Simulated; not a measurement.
# GaAsO4: the cost of one run

Computed with an electronic-structure code (DFT PBE, scalar-relativistic, plane waves, PAW, unless a step's input says otherwise).

### Step 1. The structure to begin with

The structure is orthorhombic, space group C222_1 (No. 20). The conventional cell has a = 7.024 Å, b = 7.048 Å, c = 7.142 Å, α = 90.00°, β = 90.00°, γ = 90.00°. Ga (site symmetry 2) has 4 O at 1.84 Å in its first shell of neighbours. Around As (site symmetry 2) lie 4 O at 1.69 Å. O (site symmetry 1) is surrounded by 1 As at 1.69 Å and 1 Ga at 1.84 Å.

Structure file:

```
Ga As O
1.0
     3.51177   -3.52400    0.00000
     3.51177    3.52400    0.00000
     0.00000    0.00000    7.14176
Ga As O
2 2 8
Direct
  0.82772 0.82772 0.50000
  0.17228 0.17228 0.00000
  0.66765 0.33235 0.25000
  0.33235 0.66765 0.75000
  0.77620 0.18642 0.45008
  0.81358 0.22380 0.04992
  0.22380 0.81358 0.95008
  0.18642 0.77620 0.54992
  0.33499 0.27602 0.21956
  0.72398 0.66501 0.28044
  0.66501 0.72398 0.71956
  0.27602 0.33499 0.78044
```

(A quick probe on a coarse mesh, which set the mesh and smearing, is not shown.)

### Step 3. Coarse relaxation

The input, input.yaml:

```yaml
crystal:
  lattice:
    - [3.51177118, -3.52399752, 0.0]
    - [3.51177118, 3.52399752, 0.0]
    - [0.0, 0.0, 7.14176098]
  atoms:
    - { symbol: Ga, position: [0.82772205, 0.82772205, 0.5] }
    - { symbol: Ga, position: [0.17227795, 0.17227795, 0.0] }
    - { symbol: As, position: [0.66764642, 0.33235358, 0.25] }
    - { symbol: As, position: [0.33235358, 0.66764642, 0.75] }
    - { symbol: O, position: [0.77619908, 0.18642476, 0.45007725] }
    - { symbol: O, position: [0.81357524, 0.22380092, 0.04992275] }
    - { symbol: O, position: [0.22380092, 0.81357524, 0.95007725] }
    - { symbol: O, position: [0.18642476, 0.77619908, 0.54992275] }
    - { symbol: O, position: [0.3349861, 0.27601683, 0.21955883] }
    - { symbol: O, position: [0.72398317, 0.6650139, 0.28044117] }
    - { symbol: O, position: [0.6650139, 0.72398317, 0.71955883] }
    - { symbol: O, position: [0.27601683, 0.3349861, 0.78044117] }
basis:
  ecutwfc: 420
kpoints:
  mp_grid: { grid: [4, 4, 4] }
hamiltonian:
  xc: pbe
scf:
  occupations: { method: gaussian, width: 0.1 }
  lower_state_search: "off"
output:
  forces: true
  stress: true
  eigenvalues: true
relax:
  adjacent_minimum: "off"
  f_tol: 0.04
  max_steps: 70
  cell: { stress_tol: 0.4 }
```

Run with:

```sh
dft run input.yaml --threads 1 --pin off --max-ram 2560MiB --backend cpu --events-out ev --progress --plain --runs-dir out
```

What time and memory should one allow on 1 thread of Arm Neoverse V1, shared host?

About 3.8 min, with a peak of 0.56 GiB.
